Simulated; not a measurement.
Input of a run:

File input.yaml:

```yaml
crystal:
  lattice:
    - [7.58666, -1.70971, -1.17576]
    - [7.58666, 1.70971, -1.17576]
    - [-2.02446, 0.0, 13.05155]
  atoms:
    - { symbol: Hf, position: [0.94514, 0.94514, 0.06144] }
    - { symbol: Hf, position: [0.60628, 0.60628, 0.28309] }
    - { symbol: Pd, position: [0.1792, 0.1792, 0.50964] }
    - { symbol: Pd, position: [0.32286, 0.32286, 0.74307] }
    - { symbol: Se, position: [0.92232, 0.92232, 0.84566] }
    - { symbol: Se, position: [0.78991, 0.78991, 0.588] }
    - { symbol: Br, position: [0.58645, 0.58645, 0.0452] }
    - { symbol: Br, position: [0.24604, 0.24604, 0.28651] }
    - { symbol: O, position: [0.59701, 0.59701, 0.42127] }
    - { symbol: O, position: [0.38554, 0.38554, 0.07302] }
    - { symbol: O, position: [0.03094, 0.03094, 0.22169] }
kpoints:
  mp_grid: { grid: [5, 5, 2] }
scf:
  occupations: { method: fermi_dirac, width: 0.05 }
hamiltonian:
  xc: pbe
  dispersion: d4
  pseudopotentials: { kind: all_electron, datasets: crystal }
output:
  forces: true
  stress: true
relax:
  f_tol: 0.02
  max_steps: 60
  cell: {}
```

Potentials or basis: all-electron PAW datasets made for the crystal.

Launch:

```sh
$ dft run input.yaml --threads 8 --pin off --max-ram 24576MiB --backend cpu --events-out ev --progress --plain --runs-dir out
```

(1) What does it give for the relaxed volume?

(2) Estimate the relaxed cell.

(3) What does it give for the band gap on the k mesh?

(4) Predict the space group after relaxing (to 0.05 Å).

## Answers

(1) 20.70 Å³/atom.

(2) a = 6.445 Å, b = 6.445 Å, c = 10.745 Å, α = 90.17°, β = 90.17°, γ = 30.69°.

(3) 0.26 eV, indirect (least direct gap 0.51 eV).

(4) Cm (No. 8).

Caveat: the volume moved by over 15 %; spin-orbit coupling is left out, which moves the levels of the heavy elements; an odd mesh through Γ misses points on the zone boundary, where band edges often lie.

Time and hardware: the PBE+D4 cell relaxation behind this (11 atoms in its input) needed 21 min on 8 threads of Intel Xeon 6975P-C (Granite Rapids), with a peak memory of 7.6 GiB. The host was shared, so the time is rough. The program was a development build.
